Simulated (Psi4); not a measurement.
**MP2/cc-pVDZ run of AlNH3OF (SMILES [NH2][Al]([OH])[F])**

What is the energy change on altering one bond length of AlNH3OF at MP2/cc-pVDZ? The job is set up through a Python script.

The results are computed with Psi4 1.11.

## Step 1: Starting point

AlNH3OF has 7 atoms, charge 0, and is taken as a singlet. As SMILES, `[NH2][Al]([OH])[F]`. The coordinates come from a PBE0-D4/def2-TZVP relaxation. This is one conformer, not always the lowest.

Bond lengths: N1–Al2 1.755 Å, Al2–O3 1.685 Å, Al2–F4 1.644 Å, N1–H5 1.006 Å, N1–H6 1.006 Å, O3–H7 0.954 Å. Angles: N1–Al2–O3 124.9°, N1–Al2–F4 118.1°, O3–Al2–F4 117.0°, Al2–N1–H5 123.7°, Al2–N1–H6 125.7°, Al2–O3–H7 124.9°, H5–N1–H6 110.6°.

## Step 2: The energy at MP2/cc-pVDZ

File alfh3no.xyz:

```xyz
7
AlFH3NO
N     -0.569800     0.926800    -0.530800
Al    -0.133300    -0.630000     0.151800
O      1.368400    -1.004200     0.819000
F     -1.265600    -1.822100     0.146500
H     -1.473200     1.130200    -0.925100
H      0.029600     1.732300    -0.586700
H      2.105200    -0.401000     0.879500
```

File job.py:

```python
import psi4

psi4.set_memory('2200 MB')
psi4.set_num_threads(1)
psi4.core.set_output_file('run.log', False)

with open('alfh3no.xyz') as f:
    atoms = ''.join(f.readlines()[2:])
geom = psi4.geometry('0 1\n' + atoms + 'symmetry c1\nno_reorient\nno_com')

options = {'basis': 'cc-pVDZ', 'puream': True, 'e_convergence': 1e-09, 'd_convergence': 1e-08, 'scf_type': 'pk', 'num_frozen_docc': 8, 'mp2_type': 'conv'}
psi4.set_options(options)

E, wfn = psi4.energy('mp2', molecule=geom, return_wfn=True)
print(f'mp2 energy: {E:.10f} Eh')
for k, v in sorted(psi4.core.scalar_variables().items()):
    print(f'{k:45s} {v:18.10f}')
```

Command:

```bash
$ python job.py
```

run.log:

```text
[...]
  Running in c1 symmetry.
[...]
  Nuclear repulsion =  160.681135521526301
[...]
  Multiplicity = 1
[...]
  Nalpha       = 20
  Nbeta        = 20
[...]
    Number of basis functions: 75
[...]
   @RHF iter   1:  -472.37700543790208   -1.24855e+00   9.62290e-03 DIIS/ADIIS
[...]
   @RHF iter  12:  -472.58994450949916   -1.02318e-12   2.14215e-09 DIIS
[...]
    Orbital Energies [Eh]
    ---------------------
    Doubly Occupied:
       1A    -58.502667     2A    -26.245727     3A    -20.543786
       4A    -15.539325     5A     -4.918226     6A     -3.234193
       7A     -3.233908     8A     -3.233018     9A     -1.530763
      10A     -1.310320    11A     -1.117883    12A     -0.698484
      13A     -0.655981    14A     -0.641469    15A     -0.609548
      16A     -0.609360    17A     -0.576322    18A     -0.514319
      19A     -0.503514    20A     -0.411320
[...]
  @RHF Final Energy:  -472.58994450949916
   => Energetics <=
    Nuclear Repulsion Energy =            160.6811355215263006
    One-Electron Energy =                -977.2818913308777837
    Two-Electron Energy =                 344.0108112998523779
    Total Energy =                       -472.5899445094991620
[...]
 Multipole Moments:
 ------------------------------------------------------------------------------------
     Multipole            Electronic (a.u.)      Nuclear  (a.u.)        Total (a.u.)
 ------------------------------------------------------------------------------------
 L = 1.  Multiply by 2.5417464519 to convert [e a0] to [Debye]
 Dipole X            :         10.9028767          -10.3993518            0.5035248
 Dipole Y            :         46.1248513          -44.7362425            1.3886089
 Dipole Z            :        -10.6744327           10.3859348           -0.2884979
 Magnitude           :                                                    1.5049927
[...]
	SCS-MP2 Total Energy (a.u.)        :  -473.18171512540846
	SOS-MP2 Total Energy (a.u.)        :  -473.17318452412337
	SCSN-MP2 Total Energy (a.u.)       :  -472.87187125945508
[...]
	SOS-PI-MP2 Total Energy (a.u.)     :  -473.21804914063290
[...]
	MP2 Total Energy (a.u.)            :  -473.19877632797875
[...]
```

Standard output:

```text
mp2 energy: -473.1987763280 Eh
CURRENT CORRELATION ENERGY                         -0.6088318185
CURRENT ENERGY                                   -473.1987763280
CURRENT REFERENCE ENERGY                         -472.5899445095
DD SOLVATION ENERGY                                 0.0000000000
HF KINETIC ENERGY                                 472.5206419311
HF POTENTIAL ENERGY                              -945.1105864406
HF TOTAL ENERGY                                  -472.5899445095
HF VIRIAL RATIO                                     2.0001466657
MP2 CORRELATION ENERGY                             -0.6088318185
MP2 DOUBLES ENERGY                                 -0.6088318185
MP2 OPPOSITE-SPIN CORRELATION ENERGY               -0.4486461651
MP2 SAME-SPIN CORRELATION ENERGY                   -0.1601856534
MP2 SINGLES ENERGY                                  0.0000000000
MP2 TOTAL ENERGY                                 -473.1987763280
NUCLEAR REPULSION ENERGY                          160.6811355215
ONE-ELECTRON ENERGY                              -977.2818913309
PCM POLARIZATION ENERGY                             0.0000000000
PE ENERGY                                           0.0000000000
SCF ITERATION ENERGY                             -472.5899445095
SCF ITERATIONS                                     12.0000000000
SCF TOTAL ENERGY                                 -472.5899445095
SCS(N)-MP2 CORRELATION ENERGY                      -0.2819267500
SCS(N)-MP2 TOTAL ENERGY                          -472.8718712595
SCS-MP2 CORRELATION ENERGY                         -0.5917706159
SCS-MP2 TOTAL ENERGY                             -473.1817151254
SCS-MP2-VDW CORRELATION ENERGY                     -0.6543599180
SCS-MP2-VDW TOTAL ENERGY                         -473.2443044275
SOS-MP2 CORRELATION ENERGY                         -0.5832400146
SOS-MP2 TOTAL ENERGY                             -473.1731845241
SOS-PI-MP2 CORRELATION ENERGY                      -0.6281046311
SOS-PI-MP2 TOTAL ENERGY                          -473.2180491406
TWO-ELECTRON ENERGY                               344.0108112999
```

It took 7.2 s on 1 thread of Intel Xeon Platinum 8488C (Sapphire Rapids), shared host; peak memory 0.36 GiB.

## Step 3: The distorted shape, same level

File job.py:

```python
import psi4

psi4.set_memory('2200 MB')
psi4.set_num_threads(1)
psi4.set_output_file('psi4.out', False)

m = psi4.geometry("""
N     -0.43484110     2.42722471    -1.00006196
Al     0.39002435    -0.51470093     0.28986509
O      3.22782608    -1.22183644     1.55069036
F     -2.39163738    -3.44326997     0.27684488
H     -2.14201968     2.81159500    -1.74518097
H      0.69786074     3.94939910    -1.10569765
H      4.62017628    -0.08195364     1.66501879
units bohr
symmetry c1
no_reorient
no_com
""")

psi4.set_options({
    'basis': 'cc-pVDZ',
    'reference': 'rhf',
    'puream': True,
    'e_convergence': 1e-09,
    'd_convergence': 1e-08,
    'scf_type': 'pk',
    'num_frozen_docc': 8,
    'mp2_type': 'conv',
})

e = psi4.energy('mp2')
print(f'mp2 energy: {e:.10f} Eh')
```

Command:

```bash
$ python job.py
```

psi4.out:

```text
[...]
  Running in c1 symmetry.
[...]
  Nuclear repulsion =  148.353462200496153
[...]
  Multiplicity = 1
[...]
  Nalpha       = 20
  Nbeta        = 20
[...]
    Number of basis functions: 75
[...]
   @RHF iter   1:  -472.29497268368891   -1.39755e+00   9.90741e-03 ADIIS/DIIS
[...]
   @RHF iter  12:  -472.52703483137270   -2.78533e-12   3.88498e-09 DIIS
[...]
    Orbital Energies [Eh]
    ---------------------
    Doubly Occupied:
       1A    -58.556908     2A    -26.178601     3A    -20.564358
       4A    -15.561155     5A     -4.961827     6A     -3.278716
       7A     -3.277993     8A     -3.275346     9A     -1.416705
      10A     -1.329846    11A     -1.137365    12A     -0.708043
      13A     -0.667479    14A     -0.615585    15A     -0.534152
      16A     -0.526002    17A     -0.518157    18A     -0.513913
      19A     -0.513322    20A     -0.430526
[...]
  @RHF Final Energy:  -472.52703483137270
   => Energetics <=
    Nuclear Repulsion Energy =            148.3534622004961534
    One-Electron Energy =                -952.6289992525756816
    Two-Electron Energy =                 331.7485022207067686
    Total Energy =                       -472.5270348313727027
[...]
 Multipole Moments:
 ------------------------------------------------------------------------------------
     Multipole            Electronic (a.u.)      Nuclear  (a.u.)        Total (a.u.)
 ------------------------------------------------------------------------------------
 L = 1.  Multiply by 2.5417464519 to convert [e a0] to [Debye]
 Dipole X            :         -8.4640754            9.5003184            1.0362430
 Dipole Y            :         25.7865401          -23.7856199            2.0009202
 Dipole Z            :        -10.7824531           10.4790794           -0.3033737
 Magnitude           :                                                    2.2736571
[...]
	SCS-MP2 Total Energy (a.u.)        :  -473.12734886477222
	SOS-MP2 Total Energy (a.u.)        :  -473.07325017290805
	SCSN-MP2 Total Energy (a.u.)       :  -472.81267592441566
[...]
	SOS-PI-MP2 Total Energy (a.u.)     :  -473.16428606316396
[...]
	MP2 Total Energy (a.u.)            :  -473.14451035824476
[...]
```

The script printed:

```text
mp2 energy: -473.1445103582 Eh
```

It took 6.9 s on 1 thread of Intel Xeon Platinum 8488C (Sapphire Rapids), shared host; peak memory 0.36 GiB.

## Step 4: What came out

At MP2/cc-pVDZ, 8 core orbitals frozen:

| quantity | value |
| --- | --- |
| first shape: total energy | -473.19878 Eh |
| first shape: HOMO energy (Hartree–Fock orbitals) | -11.19 eV |
| first shape: LUMO energy (Hartree–Fock orbitals) | 2.99 eV |
| first shape: HOMO–LUMO gap (Hartree–Fock orbitals) | 14.18 eV |
| first shape: correlation energy (8 core orbitals frozen) | -608.8 mEh |
| distorted shape: total energy | -473.14451 Eh |
| distorted shape: HOMO energy (Hartree–Fock orbitals) | -11.72 eV |
| distorted shape: LUMO energy (Hartree–Fock orbitals) | 2.10 eV |
| distorted shape: HOMO–LUMO gap (Hartree–Fock orbitals) | 13.82 eV |
| distorted shape: correlation energy (8 core orbitals frozen) | -617.5 mEh |
| energy change with the Al2–F4 bond stretched from 1.644 to 2.137 Å | 1.477 eV |

In words: With the Al2–F4 bond stretched from 1.644 to 2.137 Å the energy rises by 1.48 eV (142 kJ/mol). The first shape isn't relaxed at this level, so the change isn't measured from a minimum.
